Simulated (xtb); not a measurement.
**C2H12GaNSi (SMILES C[N+](C)([SiH3])[GaH3-]) at GFN2-xTB**

We compute a geometry optimisation of C2H12GaNSi. 

The calculation is run with xtb 6.7.1.

6 further runs of the same task are left out: 1 that didn't finish, 5 set aside as unsound or not needed.

### Step 1. The system as given

The species is C2H12GaNSi (17 atoms), meant as a singlet with charge 0. As SMILES, `C[N+](C)([SiH3])[GaH3-]`. The shape comes from GFN2-xTB, which is rough for such elements, and wasn't checked as a minimum. The run starts from this shape.

Bond lengths: C1–N2 1.457 Å, N2–C3 1.457 Å, N2–Si4 1.788 Å, N2–Ga5 2.075 Å, C1–H6 1.095 Å, C1–H7 1.095 Å, C1–H8 1.091 Å, C3–H9 1.095 Å, C3–H10 1.094 Å, C3–H11 1.091 Å, Si4–H12 1.458 Å, Si4–H13 1.469 Å, Si4–H14 1.458 Å, Ga5–H15 1.545 Å, Ga5–H16 1.543 Å, Ga5–H17 1.543 Å. Some angles: C1–N2–C3 110.1°, C1–N2–Si4 112.7°, C1–N2–Ga5 106.3°, C3–N2–Si4 112.7°, C3–N2–Ga5 106.3°, Si4–N2–Ga5 108.3°, N2–C1–H6 109.4°, N2–C1–H7 111.8°, N2–C1–H8 109.4°, N2–C3–H9 111.8°.

### Step 2. A structure relaxation at GFN2-xTB

.CHRG reads:

```
0
```

.UHF reads:

```
0
```

struc.xyz reads:

```xyz
17
start
C     -0.488000     0.455020    -1.382450
N      0.108840     0.019380    -0.126780
C      1.272340     0.838840     0.185410
Si     0.474090    -1.730330    -0.108560
Ga    -1.293970     0.409320     1.351990
H     -0.767070     1.510580    -1.305000
H      0.200630     0.330440    -2.224850
H     -1.395580    -0.120890    -1.570640
H      2.054110     0.740690    -0.574960
H      0.970160     1.888740     0.250910
H      1.674320     0.542300     1.155690
H      1.038360    -2.011890     1.206380
H      1.467160    -1.894400    -1.178500
H     -0.778880    -2.408370    -0.419880
H     -1.485540     1.933590     1.188690
H     -2.489130    -0.465040     0.917830
H     -0.561810    -0.037980     2.634730
```

The run is started by

```
$ xtb struc.xyz --opt vtight -P 1 | tee run.log
```

Standard output:

```text
* xtb version 6.7.1
[...]
          :  # basis functions                  44          :
[...]
          :  # electrons                        32          :
[...]
          :  Hamiltonian                  GFN2-xTB          :
[...]
          :  net charge                          0          :
          :  unpaired electrons                  0          :
[...]
   *** convergence criteria satisfied after 13 iterations ***
[...]
   *** GEOMETRY OPTIMIZATION CONVERGED AFTER 6 ITERATIONS ***
[...]
   *** convergence criteria satisfied after 3 iterations ***
[...]
         ::                     SUMMARY                     ::
         :::::::::::::::::::::::::::::::::::::::::::::::::::::
         :: total energy             -16.271584872949 Eh    ::
         :: gradient norm              0.000024219289 Eh/a0 ::
         :: HOMO-LUMO gap              4.396209676265 eV    ::
         ::.................................................::
         :: SCC energy               -16.444346577929 Eh    ::
         :: -> isotropic ES            0.040554779140 Eh    ::
         :: -> anisotropic ES          0.003968096176 Eh    ::
         :: -> anisotropic XC          0.004726682104 Eh    ::
         :: -> dispersion             -0.013247070095 Eh    ::
         :: repulsion energy           0.172761704979 Eh    ::
         :: add. restraining           0.000000000000 Eh    ::
         :: total charge              -0.000000000000 e     ::
         :::::::::::::::::::::::::::::::::::::::::::::::::::::
[...]
        16        2.0000           -0.3979831             -10.8297 (HOMO)
        17                         -0.2364253              -6.4335 (LUMO)
[...]
     #   Z          covCN         q      C6AA      α(0)
     1   6 C        3.823    -0.020    20.907     6.507
     2   7 N        3.396    -0.185    25.004     7.427
     3   6 C        3.823    -0.020    20.907     6.507
     4  14 Si       3.877     0.531    96.000    18.740
     5  31 Ga       3.764    -0.148   222.708    33.467
     6   1 H        0.924     0.065     2.138     2.287
     7   1 H        0.924     0.029     2.595     2.519
     8   1 H        0.924     0.059     2.215     2.328
     9   1 H        0.924     0.029     2.595     2.519
    10   1 H        0.924     0.065     2.138     2.287
    11   1 H        0.924     0.059     2.216     2.328
    12   1 H        0.920    -0.036     3.775     3.039
    13   1 H        0.917    -0.070     4.614     3.360
    14   1 H        0.920    -0.036     3.777     3.039
[...]
molecular dipole:
                 x           y           z       tot (Debye)
 q only:        1.661      -1.101      -1.595
   full:        1.594      -0.684      -1.623       6.038
molecular quadrupole (traceless):
[...]
          | TOTAL ENERGY              -16.271584872949 Eh   |
          | GRADIENT NORM               0.000024219289 Eh/α |
          | HOMO-LUMO GAP               4.396209676265 eV   |
           -------------------------------------------------
[...]
```

Standard error:

```text
normal termination of xtb
```

Run time: 0.2 s. Hardware: 1 thread of Intel Xeon at 2.50GHz (Skylake/Cascade Lake), shared host.

Step by step:

```tsv
step	energy from the first frame kept (eV)
0	0.0000
1	0.0000
2	0.0000
3	-0.0001
4	-0.0001
5	-0.0001
```

After the run. Bond lengths: C1–N2 1.457 Å, N2–C3 1.457 Å, N2–Si4 1.788 Å, N2–Ga5 2.076 Å, C1–H6 1.094 Å, C1–H7 1.095 Å, C1–H8 1.091 Å, C3–H9 1.095 Å, C3–H10 1.094 Å, C3–H11 1.091 Å, Si4–H12 1.458 Å, Si4–H13 1.469 Å, Si4–H14 1.458 Å, Ga5–H15 1.545 Å, Ga5–H16 1.543 Å, Ga5–H17 1.543 Å. Some angles: C1–N2–C3 110.1°, C1–N2–Si4 112.7°, C1–N2–Ga5 106.3°, C3–N2–Si4 112.7°, C3–N2–Ga5 106.3°, Si4–N2–Ga5 108.4°, N2–C1–H6 109.4°, N2–C1–H7 111.8°, N2–C1–H8 109.4°, N2–C3–H9 111.8°.

### Step 3. Outcome

At GFN2-xTB:

```
                      quantity          value
       total energy at the end   -16.27158 Eh
                 dipole moment         6.04 D
                   HOMO energy      -10.83 eV
                   LUMO energy       -6.43 eV
                 HOMO–LUMO gap        4.40 eV
             dispersion energy  -34.78 kJ/mol
mean polarisability (D4 model)    107.7 bohr³
```

At the final geometry: Bond lengths: C1–N2 1.457 Å, N2–C3 1.457 Å, N2–Si4 1.788 Å, N2–Ga5 2.076 Å, C1–H6 1.094 Å, C1–H7 1.095 Å, C1–H8 1.091 Å, C3–H9 1.095 Å, C3–H10 1.094 Å, C3–H11 1.091 Å, Si4–H12 1.458 Å, Si4–H13 1.469 Å, Si4–H14 1.458 Å, Ga5–H15 1.545 Å, Ga5–H16 1.543 Å, Ga5–H17 1.543 Å. Some angles: C1–N2–C3 110.1°, C1–N2–Si4 112.7°, C1–N2–Ga5 106.3°, C3–N2–Si4 112.7°, C3–N2–Ga5 106.3°, Si4–N2–Ga5 108.4°, N2–C1–H6 109.4°, N2–C1–H7 111.8°, N2–C1–H8 109.4°, N2–C3–H9 111.8°. The optimisation took 6 steps and changed the energy by -0.000 eV.
